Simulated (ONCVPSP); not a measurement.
**An ONCV potential for Th, from input to tests**

Aim: build the potential from the settings below, then test how well it stands in for the atom: other configurations, scattering, ghost states and the plane-wave cutoff that it needs.

Method: ONCVPSP 4.0.1.1 (patched build), PBE, scalar-relativistic.

## Step 1: Settings

Typed settings, in words:

```
element                 : thorium (Th, Z = 90)
type                    : optimised norm-conserving Vanderbilt (ONCV)
frozen core             : [Xe] 4f14 5d10
valence charge          : 12
reference configuration : 6s2 6p6 6d2 7s2
partial waves           : 6s+7s: rc 2.70 bohr, ncon 4, nbas 9, qcut 4.9 1/bohr, 2 projectors; 6p: rc 2.80 bohr, ncon 3, nbas 8, qcut 5.6 1/bohr, 3 projectors, debl 2.4 Ha; 6d: rc 4.52 bohr, ncon 4, nbas 9, qcut 4 1/bohr, 1 projector; f scattering state at 0.26 Ha: rc 3.95 bohr, ncon 4, nbas 9, qcut 3.2 1/bohr, 1 projector
local potential         : polynomial inside 2.60 bohr (lpopt 5, dvloc0 -1 Ha)
core correction         : not asked for
```

The nodes and maxima of the atom's own shells, from an earlier all-electron run, set the scale for the radii.

All-electron outer shells of the reference configuration (PBE, scalar-relativistic, ld1.x):

| shell | level (eV) | outermost node (bohr) | outermost maximum (bohr) |
| --- | --- | --- | --- |
| 6s | -45.89 | 0.81 | 1.42 |
| 6p | -23.33 | 0.93 | 1.67 |
| 7s | -4.41 | 1.82 | 3.53 |
| 5f | -3.80 | 0.46 | 1.15 |
| 6d | -3.08 | 1.13 | 2.43 |
| 7p | -1.25 | 2.27 | 4.89 |

## Step 2: Generation

Input file Th.dat:

```
# ATOM AND REFERENCE CONFIGURATION
# atsym  z   nc   nv     iexc    psfile
  Th 90.00   13    4        4      upf
#
#   n    l    f
    1    0    2.00
    2    0    2.00
    2    1    6.00
    3    0    2.00
    3    1    6.00
    3    2   10.00
    4    0    2.00
    4    1    6.00
    4    2   10.00
    4    3   14.00
    5    0    2.00
    5    1    6.00
    5    2   10.00
    6    0    2.00
    6    1    6.00
    6    2    2.00
    7    0    2.00
#
# PSEUDOPOTENTIAL AND OPTIMIZATION
# lmax
    3
#
#   l,   rc,      ep,       ncon, nbas, qcut
    0    2.70    0.00    4    9    4.90
    1    2.80    0.00    3    8    5.60
    2    4.52    0.00    4    9    4.00
    3    3.95    0.26    4    9    3.20
#
# LOCAL POTENTIAL
# lloc, lpopt,  rc(5),   dvloc0
    4    5    2.60   -1.00
#
# VANDERBILT-KLEINMAN-BYLANDER PROJECTORs
# l, nproj, debl
    0    2    1.40
    1    3    2.40
    2    1    0.50
    3    1    3.90
#
# MODEL CORE CHARGE
# icmod, fcfact, rcfact
    0    0.00    0.00
#
# LOG DERIVATIVE ANALYSIS
# epsh1, epsh2, depsh
   -3.00    5.00    0.02
#
# OUTPUT GRID
# rlmax, drl
    6.00    0.01
#
# TEST CONFIGURATIONS
# ncnf
    4
# nvcnf
#   n    l    f
    4
    6    0    2.00
    6    1    6.00
    6    2    2.00
    7    0    1.00
#
    4
    6    0    2.00
    6    1    6.00
    6    2    2.00
    7    0    0.00
#
    4
    6    0    2.00
    6    1    6.00
    6    2    1.00
    7    0    0.00
#
    5
    6    0    2.00
    6    1    6.00
    6    2    2.00
    7    0    0.00
    7    1    2.00
#
```

Run with:

```bash
$ oncvpsp.x < Th.dat > Th.out
```

Output in Th.out (without the consistency checks and plot data):

```text
ONCVPSP  (Optimized Norm-Conservinng Vanderbilt PSeudopotential)
scalar-relativistic version 4.0.1.1, modified

#   n    l    f        energy (Ha)
    1    0    2.00    -4.0447726E+03
    2    0    2.00    -7.5002768E+02
    2    1    6.00    -6.2731186E+02
    3    0    2.00    -1.8798096E+02
    3    1    6.00    -1.5373640E+02
    3    2   10.00    -1.2311314E+02
    4    0    2.00    -4.7265239E+01
    4    1    6.00    -3.6074796E+01
    4    2   10.00    -2.4498755E+01
    4    3   14.00    -1.2105413E+01
    5    0    2.00    -1.0409848E+01
    5    1    6.00    -7.0031637E+00
    5    2   10.00    -3.3403573E+00
    6    0    2.00    -1.6863240E+00
    6    1    6.00    -8.5732192E-01
    6    2    2.00    -1.1335384E-01
    7    0    2.00    -1.6218863E-01

Reference configufation results
  iterations    23
  all-electron total energy (Ha)   -2.64476124D+04

Begin loop to  construct optimized pseudo wave functions
and semi-local pseudopoentials for all angular momenta

Calculating optimized projector #   1

 for l=   0

    Fraction of norm inside rc  0.979485
    Optimizing pswf for qcut=   4.90 a_B^-1,  ecut=  12.00 Ha
    Residual kinetic energy error=  4.76D-07 Ha

    Energy error per electron        Cutoff
         Ha          eV             Ha
         0.01000     0.27211        5.20
         0.00100     0.02721        7.59
         0.00010     0.00272        9.16
         0.00001     0.00027       10.64

Calculating optimized projector #   2

 for l=   0

    Fraction of norm inside rc  0.130669
    Optimizing pswf for qcut=   4.90 a_B^-1,  ecut=  12.00 Ha
    Residual kinetic energy error=  1.52D-06 Ha

    Energy error per electron        Cutoff
         Ha          eV             Ha
         0.01000     0.27211        4.23
         0.00100     0.02721        7.46
         0.00010     0.00272        9.36
         0.00001     0.00027       11.03

   Wellstate for l =  1  n =  9
     eigenvalue =   1.5427
     asymptotic potential =   2.0427
     half-point radius =  5.9849

   Wellstate for l =  1  n = 10
     eigenvalue =   3.9427
     asymptotic potential =   4.4427
     half-point radius =  4.8537

Calculating optimized projector #   1

 for l=   1

    Fraction of norm inside rc  0.918970
    Optimizing pswf for qcut=   5.59 a_B^-1,  ecut=  15.64 Ha
    Residual kinetic energy error=  2.82D-08 Ha

    Energy error per electron        Cutoff
         Ha          eV             Ha
         0.01000     0.27211        3.51
         0.00100     0.02721        8.25
         0.00010     0.00272       10.53
         0.00001     0.00027       12.35

Calculating optimized projector #   2

 for l=   1

    Fraction of norm inside rc  0.152482
    Optimizing pswf for qcut=   5.59 a_B^-1,  ecut=  15.64 Ha
    Residual kinetic energy error=  2.69D-07 Ha

    Energy error per electron        Cutoff
         Ha          eV             Ha
         0.01000     0.27211        4.27
         0.00100     0.02721        9.55
         0.00010     0.00272       11.82
         0.00001     0.00027       13.43

Calculating optimized projector #   3

 for l=   1

    Fraction of norm inside rc  0.126544
    Optimizing pswf for qcut=   5.59 a_B^-1,  ecut=  15.64 Ha
    Residual kinetic energy error=  3.66D-05 Ha

    Energy error per electron        Cutoff
         Ha          eV             Ha
         0.01000     0.27211        9.14
         0.00100     0.02721       11.84
         0.00010     0.00272       14.50
         0.00001     0.00027       25.24

Calculating optimized projector #   1

 for l=   2

    Fraction of norm inside rc  0.863699
    Optimizing pswf for qcut=   4.00 a_B^-1,  ecut=   7.99 Ha
    Residual kinetic energy error=  1.15D-09 Ha

    Energy error per electron        Cutoff
         Ha          eV             Ha
         0.01000     0.27211        3.03
         0.00100     0.02721        4.13
         0.00010     0.00272        5.04
         0.00001     0.00027        5.89

WARNING wellstate: localized bound state found for n= 5 l= 3
WARNING this state with energy -0.13981860
WARNING will be used for the first projector

Calculating optimized projector #   1

 for l=   3

    Fraction of norm inside rc  0.983357
    Optimizing pswf for qcut=   3.20 a_B^-1,  ecut=   5.13 Ha
    Residual kinetic energy error=  6.25D-03 Ha

    Energy error per electron        Cutoff
         Ha          eV             Ha
         0.01000     0.27211        5.26
         0.00100     0.02721       17.28
         0.00010     0.00272       23.16
         0.00001     0.00027       32.72

Construct Vanderbilt / Kleinmman-Bylander projectors

B matrix Hermiticity error, ll=   0
   1   2    1.4318E-04

  Orthonormal projector coefficients  3.4013E+00  6.1200E-01

B matrix Hermiticity error, ll=   1
   1   2    1.9470E-04
   1   3   -3.8117E-04
   2   3    1.4415E-04

  Orthonormal projector coefficients  4.4089E+00  1.2381E+00  2.5580E-01

Pseudoatom total energy  -36.023353

Diagnostic tests using Vanderbilt-Kleinman-Bylander pseudopotentials
  1 or more projectors used as specified by nproj input data

   l    rcore       rmatch      e in        delta e   norm test  slope test

   0   2.7021365   2.7841793  -1.6863240   0.0000007   1.0001495   1.0001392
   0   2.7021365   2.7841793  -0.1621886   0.0000007   1.0000204   1.0000163

   1   2.8008843   2.8859253  -0.8573219   0.0000000   1.0000903   1.0000915
   1   2.8008843   2.8859253   1.5426781   0.0000272   1.0001656   1.0001656
   1   2.8008843   2.8859253   3.9426781   0.0000682   1.0002639   1.0002639

   2   4.5470697   4.6851286  -0.1133538  -0.0000001   0.9999992   1.0000013

   3   3.9625801   4.0828926  -0.1398186  -0.0000007   0.9999804   0.9999810

 Testing for bound ghosts
   n   l    E NL Schr. Eq   E Basis Diag.   E Cutoff

   1   0       -1.686323       -1.686323     48.21
   2   0       -0.162188       -0.155765     48.21

   2   1       -0.857322       -0.857322     50.60

   3   2       -0.113354       -0.113341     16.71

   4   3       -0.139819       -0.139731     24.87

 Testing for highly-localized positive-energy ghosts
       l    <radius>/rc     E Basis Diag.   E Cutoff

Test configuration 0

   n   l     f        eae           eps        diff
   1   0  2.0000-4044.77262417
   2   0  2.0000 -750.02767803
   2   1  6.0000 -627.31186251
   3   0  2.0000 -187.98095649
   3   1  6.0000 -153.73640366
   3   2 10.0000 -123.11313546
   4   0  2.0000  -47.26523905
   4   1  6.0000  -36.07479556
   4   2 10.0000  -24.49875477
   4   3 14.0000  -12.10541337
   5   0  2.0000  -10.40984848
   5   1  6.0000   -7.00316370
   5   2 10.0000   -3.34035729
   6   0  2.0000   -1.68632397   -1.68632329    6.78D-07
   6   1  6.0000   -0.85732192   -0.85732190    2.52D-08
   6   2  2.0000   -0.11335384   -0.11335392   -7.85D-08
   7   0  2.0000   -0.16218863   -0.16218794    6.91D-07

    Total energies and differences
      AE_ref= -2.64476124D+04  AE_tst= -2.64476124D+04  dif=  0.00D+00
      PS_ref= -3.60233529D+01  PS_tst= -3.60233529D+01  dif= -5.40D-13
      PSP excitation error=  5.40D-13

Test configuration 1

   n   l     f        eae           eps        diff
   1   0  2.0000-4044.99569928
   2   0  2.0000 -750.24990932
   2   1  6.0000 -627.53409367
   3   0  2.0000 -188.20326406
   3   1  6.0000 -153.95871245
   3   2 10.0000 -123.33538833
   4   0  2.0000  -47.48758029
   4   1  6.0000  -36.29712088
   4   2 10.0000  -24.72105351
   4   3 14.0000  -12.32771647
   5   0  2.0000  -10.63197385
   5   1  6.0000   -7.22516764
   5   2 10.0000   -3.56201572
   6   0  2.0000   -1.90733958   -1.90841977   -1.08D-03
   6   1  6.0000   -1.07788458   -1.07813311   -2.49D-04
   6   2  2.0000   -0.31794368   -0.31778396    1.60D-04
   7   0  1.0000   -0.34753966   -0.34770318   -1.64D-04

    Total energies and differences
      AE_ref= -2.64476124D+04  AE_tst= -2.64473593D+04  dif=  2.53D-01
      PS_ref= -3.60233529D+01  PS_tst= -3.57701286D+01  dif=  2.53D-01
      PSP excitation error= -1.53D-04

Test configuration 2

   n   l     f        eae           eps        diff
   1   0  2.0000-4045.25366656
   2   0  2.0000 -750.50681002
   2   1  6.0000 -627.79098846
   3   0  2.0000 -188.46018540
   3   1  6.0000 -154.21563114
   3   2 10.0000 -123.59225169
   4   0  2.0000  -47.74443584
   4   1  6.0000  -36.55393882
   4   2 10.0000  -24.97782733
   4   3 14.0000  -12.58449055
   5   0  2.0000  -10.88823896
   5   1  6.0000   -7.48116931
   5   2 10.0000   -3.81739621
   6   0  2.0000   -2.16075220   -2.16322807   -2.48D-03
   6   1  6.0000   -1.32890912   -1.32951902   -6.10D-04
   6   2  2.0000   -0.54738797   -0.54691740    4.71D-04

    Total energies and differences
      AE_ref= -2.64476124D+04  AE_tst= -2.64469116D+04  dif=  7.01D-01
      PS_ref= -3.60233529D+01  PS_tst= -3.53219464D+01  dif=  7.01D-01
      PSP excitation error= -6.15D-04

Test configuration 3

   n   l     f        eae           eps        diff
   1   0  2.0000-4045.61028006
   2   0  2.0000 -750.86517096
   2   1  6.0000 -628.14930895
   3   0  2.0000 -188.81771524
   3   1  6.0000 -154.57312420
   3   2 10.0000 -123.94999078
   4   0  2.0000  -48.10096876
   4   1  6.0000  -36.91035753
   4   2 10.0000  -25.33421126
   4   3 14.0000  -12.94081823
   5   0  2.0000  -11.24251011
   5   1  6.0000   -7.83476272
   5   2 10.0000   -4.17006466
   6   0  2.0000   -2.50558719   -2.50501674    5.70D-04
   6   1  6.0000   -1.66203459   -1.66116201    8.73D-04
   6   2  1.0000   -0.84059150   -0.83888052    1.71D-03

    Total energies and differences
      AE_ref= -2.64476124D+04  AE_tst= -2.64462200D+04  dif=  1.39D+00
      PS_ref= -3.60233529D+01  PS_tst= -3.46313706D+01  dif=  1.39D+00
      PSP excitation error=  3.72D-04

Test configuration 4

   n   l     f        eae           eps        diff
   1   0  2.0000-4044.86809941
   2   0  2.0000 -750.12249043
   2   1  6.0000 -627.40660976
   3   0  2.0000 -188.07608805
   3   1  6.0000 -153.83152869
   3   2 10.0000 -123.20820627
   4   0  2.0000  -47.36049359
   4   1  6.0000  -36.17002606
   4   2 10.0000  -24.59395644
   4   3 14.0000  -12.20062974
   5   0  2.0000  -10.50488323
   5   1  6.0000   -7.09798097
   5   2 10.0000   -3.43470150
   6   0  2.0000   -1.78029564   -1.78147589   -1.18D-03
   6   1  6.0000   -0.94929257   -0.94944107   -1.49D-04
   6   2  2.0000   -0.18436460   -0.18397599    3.89D-04
   7   1  2.0000   -0.08726667   -0.08730789   -4.12D-05

    Total energies and differences
      AE_ref= -2.64476124D+04  AE_tst= -2.64473666D+04  dif=  2.46D-01
      PS_ref= -3.60233529D+01  PS_tst= -3.57774969D+01  dif=  2.46D-01
      PSP excitation error= -1.43D-04
```

It took 4.5 s on 1 thread of Intel Xeon 6975P-C, shared host.

The projector energies used in the f channel were -0.140 Ha; the program set a typed value aside.

Partial waves on a coarse radial grid (AE all-electron, PS pseudo):

```csv
r (bohr),6p AE,6p PS,6d AE,6d PS
0.226,0.2298,0.0304,0.1432,0.0025
0.452,-0.1673,0.1202,-0.0375,0.0192
0.678,-0.4469,0.2615,-0.2803,0.0601
0.904,-0.0479,0.4349,-0.2079,0.1282
1.130,0.4308,0.6085,0.0049,0.2186
1.356,0.7376,0.7458,0.2232,0.3208
1.582,0.8607,0.8194,0.3957,0.4212
1.808,0.8554,0.8210,0.5128,0.5075
2.034,0.7785,0.7622,0.5811,0.5710
2.260,0.6712,0.6665,0.6123,0.6080
2.486,0.5586,0.5580,0.6174,0.6200
2.712,0.4539,0.4538,0.6050,0.6115
2.938,0.3626,0.3626,0.5818,0.5888
3.164,0.2863,0.2862,0.5521,0.5575
3.390,0.2239,0.2239,0.5190,0.5221
3.616,0.1740,0.1739,0.4842,0.4856
3.842,0.1344,0.1344,0.4490,0.4495
4.068,0.1033,0.1033,0.4143,0.4144
4.294,0.0791,0.0791,0.3807,0.3807
4.520,0.0604,0.0604,0.3485,0.3485
4.746,0.0459,0.0459,0.3180,0.3180
4.972,0.0349,0.0348,0.2894,0.2894
5.198,0.0264,0.0264,0.2627,0.2627
5.424,0.0199,0.0199,0.2381,0.2381
5.650,0.0150,0.0150,0.2155,0.2155
5.876,0.0113,0.0113,0.1947,0.1947
```

## Step 3: The configuration tests of the same run

Energies count from the reference configuration 6s2 6p6 6d2 7s2; the error is all-electron less pseudo.

```tsv
valence configuration	charge	ΔE all-electron (eV)	error AE − PS (meV)
6s2 6p6 6d2 7s1	+1	6.886	-4.2
6s2 6p6 6d2 7s0	+2	19.070	-17
6s2 6p6 6d1 7s0	+3	37.888	+10
6s2 6p6 6d2 7s0 7p2	0	6.686	-3.9
```

## Step 4: Logarithmic derivatives

Taken from the files of the generation run. The phase is arctan(r·R′/R) of the radial function R, unwrapped, with energies in Ha. A pole is an energy at which the radial function vanishes at the test radius. The pseudo phase is shifted by a multiple of π to meet the all-electron one at the reference energy. Levels narrower than the energy grid can be missing from the poles. The last column is the largest difference on the grid between −0.5 and +0.5 Ha.

| channel | radius (bohr) | reference (Ha) | poles AE | poles PS | window around the reference with phases within 0.05 rad (Ha) | largest difference near zero (rad) |
| --- | --- | --- | --- | --- | --- | --- |
| s | 2.73 | -0.16 | -1.59, 2.06 | -1.59, 1.83, 3.10 | below 2.0 | 0.003 |
| p | 2.83 | -0.86 | -0.64, 2.77 | -0.64, 2.77 | the whole range | 0.001 |
| d | 4.60 | -0.11 | -0.04, 1.03, 2.76 | -0.04, 0.99, 2.24, 3.96 | below 1.3 | 0.028 |
| f | 4.01 | -0.14 | -0.12, 1.00, 2.77 | -0.12, 1.78, 3.34 | -0.1 to 0.0 | 0.824 |

Phases (rad) along the scan:

```
E (Ha)     f AE    f PS    p AE    p PS
 -2.98    1.460   1.459   1.377   1.377
 -2.54    1.450   1.449   1.349   1.349
 -2.10    1.437   1.436   1.304   1.304
 -1.66    1.419   1.418   1.208   1.207
 -1.22    1.392   1.390   0.737   0.737
 -0.78    1.344   1.343  -1.441  -1.441
 -0.34    1.208   1.218  -1.726  -1.726
  0.10   -2.160  -2.036  -1.932  -1.932
  0.54   -4.336  -3.586  -2.526  -2.527
  0.98   -4.702  -4.470  -4.033  -4.034
  1.42   -4.940  -4.636  -4.454  -4.454
  1.86   -7.394  -4.728  -4.589  -4.589
  2.30   -7.762  -4.976  -4.660  -4.660
  2.74   -7.850  -7.735  -4.709  -4.710
  3.18   -7.925  -7.836  -4.754  -4.754
  3.62   -8.130  -7.881  -4.804  -4.804
  4.06  -10.643  -7.926  -4.881  -4.881
  4.50  -10.901  -8.000  -5.064  -5.065
  4.94  -10.964  -8.301  -6.173  -6.207
```

## Step 5: Plane-wave cutoff and ghosts

Read off the output, the cutoffs (Ha) at which the residual kinetic energy of the hardest occupied pseudo-wave falls to 1 and 0.1 mHa per electron: 8.2 Ha and 11 Ha.

The program's own ghost test: no bound ghost flagged; no localised positive-energy state flagged.

Cutoff (Ha) at which the first wave of each channel reaches a given error (Ha per electron):

```csv
error,s,p,d,f
1.0e-02,5.2,3.5,3.0,5.3
3.2e-03,6.5,6.4,3.6,7.0
1.0e-03,7.6,8.3,4.1,17.3
3.2e-04,8.4,9.5,4.6,21.4
1.0e-04,9.2,10.5,5.0,23.2
3.2e-05,9.9,11.4,5.5,26.4
1.0e-05,10.6,12.3,5.9,32.7
```

## Step 6: What came out

| quantity | value |
| --- | --- |
| cutoffs for 1 and 0.1 mHa per electron, occupied waves | 8.2 Ha and 11 Ha |
| bound ghosts | none found |
| GHOST(+) flags | none at low energy |
| largest test error (AE − PS) | -17 meV, for 6s2 6p6 6d2 7s0 |
| largest phase difference near zero energy, channels read | 0.824 rad |
| projector energies reset by the program | f: -0.140 Ha |

In words: By total energies transferability is good: the largest error is 17 meV on 19.1 eV, for 6s2 6p6 6d2 7s0. The potential is soft on the atom at that tolerance: the looser tolerance needs 8.2 Ha. That counts occupied waves only; other projectors can need more. The program's ghost test flags no bound state. Of the channels read, f scatters worst near zero energy, by up to 0.82 rad. All of this concerns the isolated atom, not yet a solid.
